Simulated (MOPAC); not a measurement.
**BSiH3ClO (SMILES [SiH3]O[B]Cl): PM6-D3**

What is the adiabatic ionisation energy of BSiH3ClO at PM6-D3? 

The calculation is run with MOPAC 23.2.5.

13 further runs of the same task are left out: 13 set aside as unsound or not needed.

### 1 The system as given

BSiH3ClO has 7 atoms, charge 0, and is taken as a doublet. SMILES: `[SiH3]O[B]Cl`. All atoms were displaced at random from a relaxed shape. The run starts from this shape.

Bond lengths: Si1–O2 1.665 Å, O2–B3 1.330 Å, B3–Cl4 1.766 Å, Si1–H5 1.470 Å, Si1–H6 1.490 Å, Si1–H7 1.461 Å. Angles: Si1–O2–B3 133.5°, O2–B3–Cl4 122.8°, O2–Si1–H5 107.3°, O2–Si1–H6 109.7°, O2–Si1–H7 108.2°, H5–Si1–H6 109.7°, H5–Si1–H7 111.1°, H6–Si1–H7 110.7°.

### 2 A structure relaxation at PM6-D3

The input, job.mop:

```
DISP CYCLES=300 EF DOUBLET PRECISE GNORM=0.05 GRADIENTS PM6-D3 AUX(PRECISION=9) THREADS=1
BClH3OSi

Si    -0.580839 1     0.773011 1     0.357317 1
O      0.044322 1    -0.652304 1    -0.235323 1
B      1.263550 1    -1.032793 1    -0.605401 1
Cl     1.614895 1    -2.651079 1    -1.220273 1
H     -1.184110 1     0.476317 1     1.664418 1
H      0.513696 1     1.770815 1     0.523648 1
H     -1.583513 1     1.259510 1    -0.587773 1
```

On the command line:

```bash
mopac job.mop
```

job.out (excerpt; [...] marks lines left out):

```text
MOPAC v23.2.5
PM6-D3 CALCULATION RESULTS
[...]
 *  GNORM      - EXIT WHEN GRADIENT NORM DROPS BELOW 0.050
[...]
           Empirical Formula: H3 O Si B Cl  =     7 atoms
      MOLECULAR POINT GROUP   :   Cs
[...]
 CYCLE:     1 TIME:   0.008 TIME LEFT:  2.00D  GRAD.:    64.455 HEAT: -90.05014
[...]
 CYCLE:    32 TIME:   0.000 TIME LEFT:  2.00D  GRAD.:     0.029 HEAT: -97.52798
[...]
     SCF FIELD WAS ACHIEVED
[...]
                              SUM =        -97.52798 KCAL/MOL = FINAL HEAT OF FORMATION
          TOTAL ENERGY            =       -717.12554 EV
          ELECTRONIC ENERGY       =      -1739.97672 EV
          CORE-CORE REPULSION     =       1022.85118 EV
          COSMO AREA              =        130.95 SQUARE ANGSTROMS
          COSMO VOLUME            =        117.76 CUBIC ANGSTROMS
          GRADIENT NORM           =          0.02895          =       0.01094 PER ATOM
          IONIZATION POTENTIAL    =          8.123231 EV
          ALPHA SOMO LUMO (EV)    =         -8.123 -0.363
          BETA  SOMO LUMO (EV)    =        -11.222 -0.623
          NO. OF ALPHA ELECTRONS  =         12
          NO. OF BETA  ELECTRONS  =         11
          MOLECULAR WEIGHT        =         93.3716         POINT GROUP:  C1
[...]
                             CARTESIAN COORDINATES
   1   Si       -0.663783676     0.762785223     0.400315602
   2    O        0.433622106    -0.325252375    -0.261068650
   3    B        1.359928358    -1.089962192    -0.788823885
   4   Cl        1.473710535    -2.766668464    -1.158994681
   5    H       -1.256534185     0.119578860     1.573961149
   6    H        0.077641893     1.969956563     0.768467521
   7    H       -1.666534243     1.040812084    -0.629272108
           Empirical Formula: H3 O Si B Cl  =     7 atoms
      MOLECULAR POINT GROUP   :   C1
[...]
              NET ATOMIC CHARGES AND DIPOLE CONTRIBUTIONS
  ATOM NO.   TYPE          CHARGE      No. of ELECS.   s-Pop       p-Pop       d-Pop
    1         Si           0.374055        3.6259     1.17072     1.66902     0.78620
    2          O          -0.477195        6.4772     1.59174     4.88546
    3          B           0.331188        2.6688     1.29091     1.37790
    4         Cl          -0.179087        7.1791     1.99120     5.18574     0.00215
    5          H          -0.015665        1.0157     1.01566
    6          H          -0.017001        1.0170     1.01700
    7          H          -0.016295        1.0163     1.01630
 DIPOLE           X         Y         Z       TOTAL
 POINT-CHG.    -1.072     2.511     0.928     2.883
 HYBRID        -0.074    -0.563    -0.077     0.573
 SUM           -1.147     1.948     0.851     2.415
[...]
                    (S**2)  =    0.754100
[...]
 * JOB ENDED NORMALLY *
[...]
```

It took 0.2 s on 1 thread of Arm Neoverse V2, shared host.

Steps, from the record of the run:

```
step  energy from the first frame kept (eV)  largest force (eV/Å)
   0                                 0.0000                1.7675
   2                                -0.1594                0.7641
   4                                -0.2059                0.8627
   6                                -0.2247                0.2555
   8                                -0.2468                0.2596
  10                                -0.2556                0.1875
  12                                -0.2772                0.4830
  14                                -0.3061                0.2197
  16                                -0.3166                0.1682
  18                                -0.3222                0.1021
  20                                -0.3228                0.0329
  22                                -0.3234                0.0355
  24                                -0.3240                0.0273
  26                                -0.3241                0.0145
  28                                -0.3242                0.0206
  30                                -0.3243                0.0075
  31                                -0.3243                0.0009
```

After the run. Bond lengths: Si1–O2 1.681 Å, O2–B3 1.312 Å, B3–Cl4 1.721 Å, Si1–H5 1.464 Å, Si1–H6 1.464 Å, Si1–H7 1.464 Å. Angles: Si1–O2–B3 175.2°, O2–B3–Cl4 134.5°, O2–Si1–H5 107.2°, O2–Si1–H6 107.6°, O2–Si1–H7 107.1°, H5–Si1–H6 111.5°, H5–Si1–H7 111.7°, H6–Si1–H7 111.5°.

### 3 The singlet cation: a structure relaxation at PM6-D3

The input, run.mop:

```
PM6-D3 CHARGE=1 CYCLES=300 DISP GNORM=0.05 AUX(PRECISION=6) T=10M THREADS=1
BClH3OSi charge 1

Si    -0.663784 +1     0.762785 +1     0.400316 +1
O      0.433622 +1    -0.325252 +1    -0.261069 +1
B      1.359928 +1    -1.089962 +1    -0.788824 +1
Cl     1.473711 +1    -2.766668 +1    -1.158995 +1
H     -1.256534 +1     0.119579 +1     1.573961 +1
H      0.077642 +1     1.969957 +1     0.768468 +1
H     -1.666534 +1     1.040812 +1    -0.629272 +1
```

On the command line:

```bash
mopac run.mop
```

run.out:

```text
MOPAC v23.2.5
PM6-D3 CALCULATION RESULTS

 *  PM6-D3     - CORRECT DISPERSION USING D3 METHOD
 *
 *
 *
 *                 CHARGE ON SYSTEM = +1
 *
 *
 *
 *  THREADS=1  - MULTI-THREADING NOT USED
 *  CYCLES=    - DO A MAXIMUM OF 300 STEPS
 *  GNORM      - EXIT WHEN GRADIENT NORM DROPS BELOW 0.050
 *  AUX        - OUTPUT AUXILIARY INFORMATION
 *  DISP       - PRINT DISPERSION AND HYDROGEN BOND ENERGIES
PM6-D3 CHARGE=1 CYCLES=300 DISP GNORM=0.05 AUX(PRECISION=6) T=10M THREADS=1
 BClH3OSi charge 1

   ATOM   CHEMICAL          X               Y               Z
  NUMBER   SYMBOL      (ANGSTROMS)     (ANGSTROMS)     (ANGSTROMS)

     1      Si         -0.66378400  *   0.76278500  *   0.40031600  *
     2       O          0.43362200  *  -0.32525200  *  -0.26106900  *
     3       B          1.35992800  *  -1.08996200  *  -0.78882400  *
     4      Cl          1.47371100  *  -2.76666800  *  -1.15899500  *
     5       H         -1.25653400  *   0.11957900  *   1.57396100  *
     6       H          0.07764200  *   1.96995700  *   0.76846800  *
     7       H         -1.66653400  *   1.04081200  *  -0.62927200  *

          CARTESIAN COORDINATES

    NO.       ATOM           X           Y           Z

     1        Si         -0.6638      0.7628      0.4003
     2         O          0.4336     -0.3253     -0.2611
     3         B          1.3599     -1.0900     -0.7888
     4        Cl          1.4737     -2.7667     -1.1590
     5         H         -1.2565      0.1196      1.5740
     6         H          0.0776      1.9700      0.7685
     7         H         -1.6665      1.0408     -0.6293

           Empirical Formula: H3 O Si B Cl  =     7 atoms

      MOLECULAR POINT GROUP   :   C1

      RHF CALCULATION, NO. OF DOUBLY OCCUPIED LEVELS = 11

          Geometry optimization using EF

          DIAGONAL MATRIX USED AS START HESSIAN

 CYCLE:     1 TIME:   0.008 TIME LEFT: 10.00M  GRAD.:   168.254 HEAT:  84.00040
 CYCLE:     2 TIME:   0.000 TIME LEFT: 10.00M  GRAD.:   265.203 HEAT:  81.93436
 CYCLE:     3 TIME:   0.008 TIME LEFT: 10.00M  GRAD.:   117.981 HEAT:  73.55294
 CYCLE:     4 TIME:   0.000 TIME LEFT: 10.00M  GRAD.:    87.096 HEAT:  71.01037
 CYCLE:     5 TIME:   0.008 TIME LEFT: 10.00M  GRAD.:    38.856 HEAT:  66.35703
 CYCLE:     6 TIME:   0.000 TIME LEFT: 10.00M  GRAD.:    35.409 HEAT:  63.84358
 CYCLE:     7 TIME:   0.000 TIME LEFT: 10.00M  GRAD.:    37.679 HEAT:  63.26554
 CYCLE:     8 TIME:   0.008 TIME LEFT: 10.00M  GRAD.:    14.074 HEAT:  62.53287
 CYCLE:     9 TIME:   0.000 TIME LEFT: 10.00M  GRAD.:    12.126 HEAT:  62.36296
 CYCLE:    10 TIME:   0.008 TIME LEFT: 10.00M  GRAD.:    11.822 HEAT:  62.08195
 CYCLE:    11 TIME:   0.000 TIME LEFT: 10.00M  GRAD.:     9.650 HEAT:  61.87344
 CYCLE:    12 TIME:   0.000 TIME LEFT: 10.00M  GRAD.:    10.498 HEAT:  61.66181
 CYCLE:    13 TIME:   0.008 TIME LEFT: 10.00M  GRAD.:     6.807 HEAT:  61.58035
 CYCLE:    14 TIME:   0.000 TIME LEFT: 10.00M  GRAD.:     9.297 HEAT:  61.46696
 CYCLE:    15 TIME:   0.000 TIME LEFT: 10.00M  GRAD.:     4.963 HEAT:  61.40683
 CYCLE:    16 TIME:   0.008 TIME LEFT: 10.00M  GRAD.:     4.079 HEAT:  61.36368
 CYCLE:    17 TIME:   0.008 TIME LEFT: 10.00M  GRAD.:     5.096 HEAT:  61.30707
 CYCLE:    18 TIME:   0.000 TIME LEFT: 10.00M  GRAD.:     6.557 HEAT:  61.23384
 CYCLE:    19 TIME:   0.000 TIME LEFT: 10.00M  GRAD.:     8.150 HEAT:  61.05614
 CYCLE:    20 TIME:   0.008 TIME LEFT: 10.00M  GRAD.:     8.342 HEAT:  60.95007
 CYCLE:    21 TIME:   0.000 TIME LEFT: 10.00M  GRAD.:     4.321 HEAT:  60.84078
 CYCLE:    22 TIME:   0.008 TIME LEFT: 10.00M  GRAD.:     3.914 HEAT:  60.80800
 CYCLE:    23 TIME:   0.000 TIME LEFT: 10.00M  GRAD.:     2.447 HEAT:  60.79526
 CYCLE:    24 TIME:   0.000 TIME LEFT: 10.00M  GRAD.:     2.505 HEAT:  60.78457
 CYCLE:    25 TIME:   0.008 TIME LEFT: 10.00M  GRAD.:     3.317 HEAT:  60.77243
 CYCLE:    26 TIME:   0.000 TIME LEFT: 10.00M  GRAD.:     2.759 HEAT:  60.76329
 CYCLE:    27 TIME:   0.008 TIME LEFT: 10.00M  GRAD.:     1.857 HEAT:  60.75810
 CYCLE:    28 TIME:   0.000 TIME LEFT: 10.00M  GRAD.:     0.778 HEAT:  60.75583
 CYCLE:    29 TIME:   0.008 TIME LEFT: 10.00M  GRAD.:     0.900 HEAT:  60.75528
 CYCLE:    30 TIME:   0.000 TIME LEFT: 10.00M  GRAD.:     0.662 HEAT:  60.75380
 CYCLE:    31 TIME:   0.000 TIME LEFT: 10.00M  GRAD.:     1.391 HEAT:  60.74759
 CYCLE:    32 TIME:   0.008 TIME LEFT: 10.00M  GRAD.:     0.892 HEAT:  60.74435
 CYCLE:    33 TIME:   0.000 TIME LEFT: 10.00M  GRAD.:     1.708 HEAT:  60.74141
 CYCLE:    34 TIME:   0.008 TIME LEFT: 10.00M  GRAD.:     0.641 HEAT:  60.73796
 CYCLE:    35 TIME:   0.000 TIME LEFT: 10.00M  GRAD.:     0.431 HEAT:  60.73759
 CYCLE:    36 TIME:   0.000 TIME LEFT: 10.00M  GRAD.:     0.363 HEAT:  60.73669
 CYCLE:    37 TIME:   0.008 TIME LEFT: 10.00M  GRAD.:     0.387 HEAT:  60.73619
 CYCLE:    38 TIME:   0.000 TIME LEFT: 10.00M  GRAD.:     0.256 HEAT:  60.73601
 CYCLE:    39 TIME:   0.008 TIME LEFT: 10.00M  GRAD.:     0.152 HEAT:  60.73599
 CYCLE:    40 TIME:   0.000 TIME LEFT: 10.00M  GRAD.:     0.109 HEAT:  60.73589
 CYCLE:    41 TIME:   0.000 TIME LEFT: 10.00M  GRAD.:     0.251 HEAT:  60.73640
 CYCLE:    42 TIME:   0.008 TIME LEFT: 10.00M  GRAD.:     0.065 HEAT:  60.73583
 CYCLE:    43 TIME:   0.000 TIME LEFT: 10.00M  GRAD.:     0.051 HEAT:  60.73583
 CYCLE:    44 TIME:   0.000 TIME LEFT: 10.00M  GRAD.:     0.043 HEAT:  60.73582

     GRADIENT =  0.04286 IS LESS THAN CUTOFF =  0.05000

 -------------------------------------------------------------------------------
 PM6-D3 CHARGE=1 CYCLES=300 DISP GNORM=0.05 AUX(PRECISION=6) T=10M THREADS=1
 BClH3OSi charge 1

     GEOMETRY OPTIMISED USING EIGENVECTOR FOLLOWING (EF).
     SCF FIELD WAS ACHIEVED

                              PM6-D3 CALCULATION

          FINAL HEAT OF FORMATION =         60.73582 KCAL/MOL =     254.11868 KJ/MOL

          TOTAL ENERGY            =     -16379.07755 KCAL/MOL = ELECTRONIC ENERGY + CORE-CORE REPULSION
          ENERGY OF ATOMS         =      16440.90415 KCAL/MOL
                              SUM =         61.82660 KCAL/MOL
          DISPERSION ENERGY       =         -1.09078 KCAL/MOL
                              SUM =         60.73582 KCAL/MOL = FINAL HEAT OF FORMATION

          TOTAL ENERGY            =       -710.26403 EV
          ELECTRONIC ENERGY       =      -1727.06111 EV
          CORE-CORE REPULSION     =       1016.79708 EV
          COSMO AREA              =        130.68 SQUARE ANGSTROMS
          COSMO VOLUME            =        116.57 CUBIC ANGSTROMS

          GRADIENT NORM           =          0.04286          =       0.01620 PER ATOM
          IONIZATION POTENTIAL    =         15.599087 EV
          HOMO LUMO ENERGIES (EV) =        -15.599 -6.066
          NO. OF FILLED LEVELS    =         11
          MOLECULAR WEIGHT        =         93.3716         POINT GROUP:  C3v

          MOLECULAR DIMENSIONS (Angstroms)

            Atom       Atom       Distance
            H     6   Cl     4     5.18294
            H     7    H     5     2.48597
            H     6    H     5     2.06828

          SCF CALCULATIONS        =         46

          WALL-CLOCK TIME         =      0.156 SECONDS
          COMPUTATION TIME        =      0.097 SECONDS

   ATOM   CHEMICAL          X               Y               Z
  NUMBER   SYMBOL      (ANGSTROMS)     (ANGSTROMS)     (ANGSTROMS)

     1      Si         -0.66429095  *   0.92985398  *   0.43405249  *
     2       O          0.27654595  *  -0.47218783  *  -0.22485544  *
     3       B          0.91685642  *  -1.42958592  *  -0.67320043  *
     4      Cl          1.76016095  *  -2.69011070  *  -1.26357832  *
     5       H         -1.20890752  *   0.37142856  *   1.67643265  *
     6       H          0.38003178  *   1.94764036  *   0.59367019  *
     7       H         -1.63590845  *   1.17298475  *  -0.63770733  *

                             CARTESIAN COORDINATES

   1   Si       -0.664290949     0.929853978     0.434052489
   2    O        0.276545951    -0.472187826    -0.224855439
   3    B        0.916856421    -1.429585916    -0.673200425
   4   Cl        1.760160953    -2.690110698    -1.263578324
   5    H       -1.208907522     0.371428555     1.676432651
   6    H        0.380031783     1.947640359     0.593670195
   7    H       -1.635908455     1.172984751    -0.637707333

           Empirical Formula: H3 O Si B Cl  =     7 atoms

      MOLECULAR POINT GROUP   :   C3v

                  EIGENVALUES
 -36.67340 -31.14294 -26.04972 -22.05593 -21.07444 -21.07435 -20.53555 -17.20667
 -17.20664 -15.59942 -15.59909  -6.06595  -4.49082  -4.49078  -4.24730  -3.07370
  -3.07345  -2.61148  -2.51268  -2.51264  -1.07016   0.09400   0.59587   0.59623
  78.11688  78.33589  78.33589  78.99891  78.99891

              NET ATOMIC CHARGES AND DIPOLE CONTRIBUTIONS

  ATOM NO.   TYPE          CHARGE      No. of ELECS.   s-Pop       p-Pop       d-Pop
    1         Si           0.619248        3.3808     1.19703     1.62942     0.55430
    2          O          -0.456207        6.4562     1.59523     4.86098
    3          B           0.689298        2.3107     0.89876     1.41195
    4         Cl           0.189069        6.8109     1.99177     4.81636     0.00280
    5          H          -0.013840        1.0138     1.01384
    6          H          -0.013764        1.0138     1.01376
    7          H          -0.013804        1.0138     1.01380
 DIPOLE           X         Y         Z       TOTAL
 POINT-CHG.    -0.644     0.958     0.451     1.240
 HYBRID         0.198    -0.293    -0.138     0.380
 SUM           -0.446     0.665     0.313     0.860

          ATOMIC ORBITAL ELECTRON POPULATIONS

     Atom    s        px        py        pz      x^2-y^2     xz        z^2       yz        xy
    1 Si   1.19703   0.57303   0.41886   0.63752   0.04398   0.17019   0.11148   0.07416   0.15450
    2  O   1.59523   1.64084   1.53584   1.68430
    3  B   0.89876   0.44892   0.55996   0.40307
    4 Cl   1.99177   1.65662   1.39505   1.76469   0.00057   0.00032   0.00035   0.00063   0.00093
    5  H   1.01384
    6  H   1.01376
    7  H   1.01380

 *                    *
 * JOB ENDED NORMALLY *
 *                    *

 TOTAL JOB TIME:             0.16 SECONDS

 == MOPAC DONE ==
```

It took 0.18 s on 1 thread of Arm Neoverse V2, shared host.

Step by step:

```
step  energy from the first frame kept (eV)  largest force (eV/Å)
   0                                 0.0000                5.0287
   2                                -0.4530                3.8970
   4                                -0.7651                1.3300
   6                                -0.8991                1.0572
   8                                -0.9383                0.3892
  10                                -0.9595                0.2868
  12                                -0.9722                0.1502
  14                                -0.9798                0.1033
  16                                -0.9841                0.1545
  18                                -0.9950                0.1852
  20                                -1.0043                0.0963
  22                                -1.0063                0.0723
  24                                -1.0073                0.0856
  26                                -1.0079                0.0568
  28                                -1.0080                0.0210
  30                                -1.0083                0.0434
  32                                -1.0086                0.0556
  34                                -1.0088                0.0141
  36                                -1.0088                0.0093
  38                                -1.0088                0.0043
  40                                -1.0088                0.0063
  42                                -1.0088                0.0015
  43                                -1.0088                0.0010
```

After the run. Bond lengths: Si1–O2 1.812 Å, O2–B3 1.236 Å, B3–Cl4 1.627 Å, Si1–H5 1.467 Å, Si1–H6 1.467 Å, Si1–H7 1.467 Å. Angles: Si1–O2–B3 179.9°, O2–B3–Cl4 180.0°, O2–Si1–H5 101.9°, O2–Si1–H6 101.9°, O2–Si1–H7 101.9°, H5–Si1–H6 115.9°, H5–Si1–H7 115.8°, H6–Si1–H7 115.9°.

### 4 Summary of results

Level: PM6-D3.

| quantity | value |
| --- | --- |
| run 1, PM6-D3: total energy at the end | -26.35388 Eh |
| run 1, PM6-D3: dipole moment | 2.42 D |
| run 1, PM6-D3: HOMO energy (over α and β) | -8.12 eV |
| run 1, PM6-D3: LUMO energy (over α and β) | -0.62 eV |
| run 1, PM6-D3: dispersion energy | -4.70 kJ/mol |
| run 1, PM6-D3: heat of formation | -97.5 kcal/mol |
| run 1, PM6-D3: ⟨S²⟩ | 0.754 |
| singlet cation: total energy at the end | -26.10172 Eh |
| singlet cation: HOMO energy | -15.60 eV |
| singlet cation: LUMO energy | -6.07 eV |
| singlet cation: HOMO–LUMO gap | 9.53 eV |
| singlet cation: dispersion energy | -4.56 kJ/mol |
| singlet cation: heat of formation | 60.7 kcal/mol |
| adiabatic ionisation energy (to the singlet cation, no zero-point term) | 6.863 eV |

In words: The adiabatic ionisation energy (to the singlet cation, no zero-point term) is 6.86 eV (158 kcal/mol). The optimisation (run 1, PM6-D3) took 31 steps and changed the energy by -0.324 eV. The optimisation (singlet cation) took 43 steps and changed the energy by -1.009 eV.
